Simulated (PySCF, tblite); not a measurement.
# C₃H₁₀GeSi: geometry, infrared bands and NMR shifts

Wanted: the infrared bands and NMR shifts of C₃H₁₀GeSi (`[SiH3][GeH2][CH]1CC1`), by calculation.

The runs use tblite 0.8.0 and PySCF 2.14.0, with density-fitted response routines of our own; the level of theory stands in each step. All values are computed, except where a source is named. Atoms count from 0, in the outputs and in this text.

## 1. Starting geometry

15 atoms, charge 0, multiplicity 1; geometry from: force field or distance geometry start.

Bonds of the start (Å): Si0–Ge1 2.33, Ge1–C2 1.95, C2–C3 1.51, C3–C4 1.50, C4–C2 1.53, Si0–H5 1.46, Si0–H6 1.47, Si0–H7 1.48, Ge1–H8 1.54, Ge1–H9 1.55, C2–H10 1.11, C3–H11 1.12, C3–H12 1.13, C4–H13 1.12, C4–H14 1.12.

## 2. Relaxing the molecule with GFN2-xTB

The job: settings as JSON, then the geometry in Å.

```
{"job": {"kind": "relax", "xc": "GFN2-xTB", "basis": "xTB"}, "charge": 0, "multiplicity": 1}
Si     2.564200    -0.409800     0.097900
Ge     0.603300     0.085400    -1.057200
C     -0.713200     0.736000     0.224400
C     -1.442400    -0.349500     0.978200
C     -2.156400     0.381100    -0.125100
H      3.562200    -0.907300    -0.846700
H      2.277000    -1.430300     1.110100
H      3.058100     0.815700     0.760500
H      0.894300     1.167400    -2.111700
H      0.085100    -1.205200    -1.737900
H     -0.587500     1.690000     0.773700
H     -1.161300    -1.402800     0.730600
H     -1.780900    -0.063400     2.014600
H     -2.291100    -0.221700    -1.057100
H     -2.915700     1.122400     0.223900
```

The run is started by

```sh
> OMP_NUM_THREADS=1 python probes_run.py task.json out
```

This one command runs all jobs of the session in turn.

Output:

```text
step      E/eV     max force
  0    -411.67611    1.543
  1    -411.80683    1.014
  2    -411.92049    0.639
  3    -411.94398    0.462
  4    -411.99079    0.481
  5    -412.00266    0.392
  6    -412.01627    0.200
  7    -412.02120    0.203
  8    -412.02747    0.175
  9    -412.03111    0.160
 10    -412.03394    0.156
 11    -412.03658    0.162
 12    -412.03994    0.179
 13    -412.04254    0.153
 14    -412.04369    0.070
 15    -412.04411    0.046
 16    -412.04440    0.046
 17    -412.04471    0.069
 18    -412.04502    0.069
 19    -412.04533    0.057
 20    -412.04564    0.052
 21    -412.04597    0.055
 22    -412.04632    0.081
 23    -412.04667    0.075
 24    -412.04696    0.053
 25    -412.04716    0.037
 26    -412.04730    0.028
 27    -412.04742    0.031
 28    -412.04757    0.038
 29    -412.04773    0.044
 30    -412.04790    0.031
 31    -412.04804    0.028
 32    -412.04814    0.030
 33    -412.04824    0.027
 34    -412.04834    0.028
 35    -412.04845    0.026
 36    -412.04859    0.044
 37    -412.04871    0.043
 38    -412.04879    0.025
 39    -412.04884    0.022
 40    -412.04888    0.020
 41    -412.04892    0.024
 42    -412.04899    0.029
 43    -412.04908    0.028
 44    -412.04920    0.029
 45    -412.04930    0.025
 46    -412.04937    0.015
 47    -412.04942    0.016
 48    -412.04946    0.015
 49    -412.04951    0.022
 50    -412.04956    0.024
 51    -412.04962    0.016
 52    -412.04966    0.017
 53    -412.04971    0.017
 54    -412.04975    0.019
 55    -412.04979    0.015
 56    -412.04982    0.011
 57    -412.04983    0.011
 58    -412.04984    0.010
 59    -412.04986    0.016
 60    -412.04989    0.015
 61    -412.04992    0.012
 62    -412.04993    0.008
```

Step by step: (not every step is listed)

| step | energy from step 0 (eV) | largest force (eV/Å) |
| --- | --- | --- |
| 0 | 0.0000 | 1.5434 |
| 1 | -0.1307 | 1.0140 |
| 2 | -0.2444 | 0.6386 |
| 3 | -0.2679 | 0.4623 |
| 4 | -0.3147 | 0.4813 |
| 5 | -0.3265 | 0.3921 |
| 6 | -0.3402 | 0.1996 |
| 7 | -0.3451 | 0.2026 |
| 8 | -0.3514 | 0.1754 |
| 12 | -0.3638 | 0.1789 |
| 16 | -0.3683 | 0.0460 |
| 20 | -0.3695 | 0.0518 |
| 24 | -0.3709 | 0.0535 |
| 28 | -0.3715 | 0.0384 |
| 32 | -0.3720 | 0.0303 |
| 36 | -0.3725 | 0.0442 |
| 40 | -0.3728 | 0.0205 |
| 44 | -0.3731 | 0.0293 |
| 48 | -0.3734 | 0.0153 |
| 52 | -0.3736 | 0.0166 |
| 56 | -0.3737 | 0.0114 |
| 57 | -0.3737 | 0.0110 |
| 58 | -0.3737 | 0.0100 |
| 59 | -0.3738 | 0.0156 |
| 60 | -0.3738 | 0.0150 |
| 61 | -0.3738 | 0.0122 |
| 62 | -0.3738 | 0.0079 |

Distances of close pairs at the start and the end, largest changes first:

| bond | before (Å) | after (Å) | change (Å) |
| --- | --- | --- | --- |
| C3–H12 | 1.127 | 1.081 | -0.047 |
| C4–H13 | 1.118 | 1.081 | -0.037 |
| C4–H14 | 1.117 | 1.081 | -0.037 |
| C3–H11 | 1.118 | 1.082 | -0.036 |
| Ge1–H9 | 1.548 | 1.514 | -0.034 |
| C2–C4 | 1.527 | 1.500 | -0.027 |
| Ge1–H8 | 1.539 | 1.515 | -0.024 |
| C2–H10 | 1.108 | 1.085 | -0.023 |

The final coordinates are the input of the step that follows.

## 3. Harmonic vibrations with GFN2-xTB

The job: settings as JSON, then the geometry in Å.

```
{"job": {"kind": "ir", "xc": "GFN2-xTB", "basis": "xTB"}, "charge": 0, "multiplicity": 1}
Si     2.673804    -0.426474     0.093732
Ge     0.670408     0.102184    -0.997858
C     -0.777190     0.695008     0.189236
C     -1.522349    -0.326923     0.998443
C     -2.207878     0.372519    -0.126002
H      3.676881    -0.930349    -0.844363
H      2.443658    -1.453403     1.111249
H      3.216633     0.760129     0.756647
H      0.818291     1.164769    -2.067495
H      0.078650    -1.051024    -1.780638
H     -0.611160     1.645312     0.685824
H     -1.269074    -1.369725     0.861594
H     -1.809910    -0.082040     2.010971
H     -2.417117    -0.195829    -1.021581
H     -2.968061     1.103837     0.108329
```

Output:

```text
mode    cm-1     km/mol
  1      29.8      0.04
  2      31.3      0.01
  3      80.5      0.39
  4     203.7      2.07
  5     249.7      5.17
  6     315.8     42.50
  7     367.8      3.81
  8     459.1     34.75
  9     472.8      3.39
 10     524.4     18.90
 11     641.9    206.42
 12     663.9    444.33
 13     782.4    439.80
 14     788.1    178.91
 15     791.3    141.94
 16     811.1      1.69
 17     837.3      3.86
 18     874.7    127.37
 19     961.5      4.50
 20     988.9     14.09
 21    1016.1     20.46
 22    1064.1      1.38
 23    1071.7      0.52
 24    1111.9      0.09
 25    1158.2      0.12
 26    1232.6      3.85
 27    1326.5      4.53
 28    1443.4      0.02
 29    1485.5      0.45
 30    1866.6    373.92
 31    1934.3    557.80
 32    2248.9    149.84
 33    2252.2    378.42
 34    2257.5    356.28
 35    3003.3     42.85
 36    3054.1     20.10
 37    3063.8     19.31
 38    3070.4     30.08
 39    3084.1     85.10
```

Which atoms move in the most intense modes:

| cm⁻¹ | km/mol | atoms |
| --- | --- | --- |
| 642 | 206.4 | H8 77 % |
| 664 | 444.3 | H9 74 % |
| 782 | 439.8 | H5 28 %, H7 25 %, H6 20 % |
| 788 | 178.9 | H7 53 %, H6 30 %, H5 12 % |
| 1867 | 373.9 | H8 53 %, H9 45 % |
| 1934 | 557.8 | H9 53 %, H8 45 % |
| 2252 | 378.4 | H7 66 %, H6 28 % |
| 2258 | 356.3 | H5 90 % |

## 4. Nuclear shieldings: PBE0/pcSseg-1

Same as in step 3 but for these lines:

```diff
@@ -1,2 +1,2 @@
-{"job": {"kind": "ir", "xc": "GFN2-xTB", "basis": "xTB"}, "charge": 0, "multiplicity": 1}
+{"job": {"kind": "nmr", "xc": "PBE0", "basis": "pcSseg-1"}, "charge": 0, "multiplicity": 1}
 Si     2.673804    -0.426474     0.093732
```

Method: GIAO PBE0/pcSseg-1 NMR shielding, non-relativistic, gas phase.

Output:

```text
coarse grid: 54088 points
cycle   1  E = -2485.9505246138  dE = -3.064e-01  |g| = 8.750e-01  |ddm| = 3.473e+00
cycle   2  E = -2485.9205782729  dE =  2.995e-02  |g| = 8.985e-01  |ddm| = 9.150e-01
cycle   3  E = -2486.0095854149  dE = -8.901e-02  |g| = 1.007e-01  |ddm| = 6.258e-01
cycle   4  E = -2486.0114979310  dE = -1.913e-03  |g| = 3.430e-02  |ddm| = 1.120e-01
cycle   5  E = -2486.0117635445  dE = -2.656e-04  |g| = 6.206e-03  |ddm| = 3.361e-02
cycle   6  E = -2486.0117722282  dE = -8.684e-06  |g| = 1.470e-03  |ddm| = 8.340e-03
final grid: 112312 points
cycle   7  E = -2486.0118457031  dE =  1.954e-07  |g| = 1.820e-03  |ddm| = 4.069e-03
cycle   8  E = -2486.0118451365  dE =  5.666e-07  |g| = 2.423e-03  |ddm| = 3.978e-03
cycle   9  E = -2486.0118465618  dE = -1.425e-06  |g| = 1.374e-04  |ddm| = 2.113e-03
cycle  10  E = -2486.0118465655  dE = -3.682e-09  |g| = 2.719e-05  |ddm| = 1.585e-04
cycle  11  E = -2486.0118465657  dE = -1.855e-10  |g| = 2.350e-06  |ddm| = 2.788e-05
converged SCF energy = -2486.0118465657

GIAO shielding tensors (ppm)
atom      isotropic    diamagn.    paramagn.     s11        s22        s33       span
  0 Si     463.738     879.791    -416.054    454.645    463.178    473.390     18.745
  1 Ge    1539.667    2757.392   -1217.725   1422.321   1491.591   1705.088    282.767
  2 C      190.090     252.131     -62.041    163.285    179.908    227.076     63.791
  3 C      182.855     251.296     -68.441    152.391    177.684    218.489     66.098
  4 C      180.017     254.314     -74.297    147.662    176.708    215.680     68.018
  5 H       28.219      27.954       0.265     24.268     25.494     34.895     10.627
  6 H       28.095      28.523      -0.428     23.913     26.593     33.777      9.864
  7 H       28.140      28.379      -0.239     24.349     25.923     34.149      9.800
  8 H       27.573      29.882      -2.308     20.497     22.810     39.413     18.916
  9 H       28.717      30.728      -2.011     21.604     24.887     39.661     18.057
 10 H       31.784      32.678      -0.893     23.829     28.504     43.019     19.190
 11 H       31.594      32.081      -0.487     25.204     29.718     39.859     14.655
 12 H       31.043      30.784       0.259     25.150     26.208     41.770     16.620
 13 H       31.424      31.985      -0.560     24.665     29.615     39.993     15.328
 14 H       30.942      30.635       0.307     24.776     26.297     41.754     16.978
```

It took 41 s on 1 thread of Arm Neoverse N1, shared host; peak memory 0.82 GiB.

The references, computed at this level on geometries of the same kind, shield at (ppm): ¹H TMS 31.72, ¹³C TMS 186.9, ²⁹Si TMS 349.2, ⁷³Ge GeMe4 1331. Their shielding less the atom's gives the shift. The references are single molecules in the gas phase. Atoms listed in one row are averaged.

| atoms | environment | σ (ppm) | δ (ppm) |
| --- | --- | --- | --- |
| C3, C4 | three-membered-ring carbon | 181.4 | 5.5 |
| C2 | three-membered-ring carbon | 190.1 | -3.2 |
| H8, H9 | hydrogen on a germanium bonded to C, Si | 28.15 | 3.57 |
| H5, H6, H7 | hydrogen on a silicon bonded to Ge | 28.15 | 3.57 |
| H12, H14 | hydrogen on a three-membered-ring carbon | 30.99 | 0.72 |
| H11, H13 | hydrogen on a three-membered-ring carbon | 31.51 | 0.21 |
| H10 | hydrogen on a three-membered-ring carbon | 31.78 | -0.07 |
| Si0 | silicon bonded to Ge, 3 H | 463.7 | -114.6 |
| Ge1 | germanium bonded to C, Si, 2 H | 1540 | -209 |

Charges from the same density, by scheme (e):

| atoms | Mulliken | IAO | Hirshfeld | ESP fit |
| --- | --- | --- | --- | --- |
| Si0 | 0.38 | 0.31 | 0.22 | 0.21 |
| Ge1 | 0.07 | 0.35 | 0.24 | 0.10 |
| C2 | -0.54 | -0.37 | -0.12 | -0.15 |
| C3, C4 | -0.19 | -0.28 | -0.09 | -0.31 |

Mayer bond orders: Si0–Ge1 0.91, Ge1–C2 0.87, C2–C3 0.93, C3–C4 0.98, C4–C2 0.94.

Ring of atoms C2, C3, C4: NICS(0) -45.1, NICS(1) -8.6, NICS(1)zz -23.5 ppm (means of both faces).

In rings of three or four atoms NICS is ruled by the nearby σ bonds, so it says little on aromaticity.

## 5. What came out

```
                                                               quantity                              value
                              strongest single infrared mode (GFN2-xTB)              1934 cm⁻¹, 558 km/mol
                                           zero-point energy (GFN2-xTB)                      68.1 kcal/mol
¹³C shifts against TMS (PBE0/pcSseg-1, means over atoms taken as alike)                      5.5, -3.2 ppm
 ¹H shifts against TMS (PBE0/pcSseg-1, means over atoms taken as alike)  3.57, 3.57, 0.72, 0.21, -0.07 ppm
                                ²⁹Si shifts against TMS (PBE0/pcSseg-1)                         -114.6 ppm
                              ⁷³Ge shifts against GeMe4 (PBE0/pcSseg-1)                           -209 ppm
```

**Reading.** Over 62 steps the energy fell by 0.374 eV; of the close pairs, C3–H12 changed most, 1.127 to 1.081 Å. All 39 modes are real, so the xTB geometry is a minimum. The strongest single mode, at 1934 cm⁻¹, moves mainly H9 and H8. GFN2-xTB is a fitted tight-binding method: band positions and strengths are rough. Its intensities can rank the bands wrongly. At PBE0/pcSseg-1: The largest span, 283 ppm, is at Ge1, where the paramagnetic term is -1218 ppm. Spin-orbit coupling is left out, which matters for shieldings and couplings at and beside the heavy atoms.
